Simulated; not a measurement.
**AcCuO2 (NaFeO2 type): equation of state**

The task here is to estimate one member of a computed series from the others.

Computed with an electronic-structure code (DFT PBE, scalar-relativistic, plane waves, PAW, unless a step's input says otherwise).

4 further runs of the same task are left out: 4 that didn't finish.

## Starting point

It takes space group R-3m (No. 166, trigonal). Conventional cell: a = 3.869 Å, b = 3.869 Å, c = 13.885 Å, α = 90.00°, β = 90.00°, γ = 120.00°. Around Cu (site symmetry -3m) lie 6 O at 2.49 Å. Ac (site symmetry -3m) is surrounded by 6 O at 2.55 Å. O (site symmetry 3m) has 3 Cu at 2.49 Å and 3 Ac at 2.55 Å as nearest neighbours.

Coordinates:

```xyz
4
Lattice="1.9345 1.1169 4.6284 -1.9345 1.1169 4.6284 0.0000 -2.2337 4.6284" Properties=species:S:1:pos:R:3 pbc="T T T"
Cu    0.0000    0.0000    6.9426
Ac    0.0000    0.0000    0.0000
O     0.0000    0.0000    3.4054
O     0.0000    0.0000   10.4798
```

This cell comes from an earlier session at PBE: 14.999 Å³/atom at -0.02 GPa, on a 10×10×10 mesh.

Volume factors to run: 0.980, 1.020, 0.960, 1.040, 1.070, 1.100, 0.945.

The first run:

input.yaml reads:

```yaml
crystal:
  lattice:
    - [1.921469837, 1.1093611276, 4.5973217331]
    - [-1.921469837, 1.1093611276, 4.5973217331]
    - [0.0, -2.2187222552, 4.5973217331]
  atoms:
    - { symbol: Cu, position: [0.5, 0.5, 0.5] }
    - { symbol: Ac, position: [0.0, 0.0, 0.0] }
    - { symbol: O, position: [0.2452542731, 0.2452542731, 0.2452542731] }
    - { symbol: O, position: [0.7547457269, 0.7547457269, 0.7547457269] }
basis:
  ecutwfc: 600
  ecutrho_ratio: 5
kpoints:
  mp_grid: { grid: [10, 10, 10] }
hamiltonian:
  xc: pbe
scf:
  occupations: { method: gaussian, width: 0.05 }
output:
  forces: true
  stress: true
  eigenvalues: true
relax:
  f_tol: 0.01
  max_steps: 40
  cell: { stress_tol: 0.1, fix: [volume] }
```

Run with:

```console
$ dft run input.yaml --threads 2 --pin off --max-ram 3072MiB --backend cpu --events-out ev --progress --plain --runs-dir out
```

Among the steps run: Scaling the volume by 0.980; At 1.020 of the relaxed volume; At 0.960 of the relaxed volume; At 1.040 of the relaxed volume; Volume × 1.070; Scaling the volume by 1.100; Scaling the volume by 0.945.

One table of the session follows, with a row left open; its other results are not shown here.

It belongs to the step «Energy and pressure against volume». 

```
volume (Å³/atom)  energy (meV/atom)  pressure (GPa)  gap (eV)
          14.175              10.58            4.38      0.64
          14.400               5.44            3.09      0.61
          14.700               1.30            1.47      0.57
          14.999               0.00           -0.02      0.54
          15.299               1.29           -1.36      0.50
          15.599                  ?               ?         ?
          16.049              14.29           -4.14      0.41
          16.499              27.65           -5.36      0.36
```

Q: Estimate the row for volume (Å³/atom) = 15.599 from the others.

Worked estimate for «energy (meV/atom)». A straight line through the neighbours (15.299, 1.29) and (16.049, 14.29) gives 1.29 + (14.29 − 1.29) × (15.599 − 15.299) / (16.049 − 15.299) = 6.49; a parabola fitted to 4 rows on both sides gives 5.05.

As computed: energy (meV/atom): 4.94; pressure (GPa): -2.57; gap (eV): 0.46. In «energy (meV/atom)» the line misses by +1.55 and the parabola by +0.11.

Wall-clock times with 4 atoms in the input, where recorded: PBE fixed-volume relaxation (7 runs), 35 to 43 s each; PBE single point, 40 s. They ran on 2 threads of Intel Xeon Platinum 8559C (Emerald Rapids). The times give a sense of scale, and aren't a controlled comparison. The hosts were shared, so the times are rough. The program was a development build.
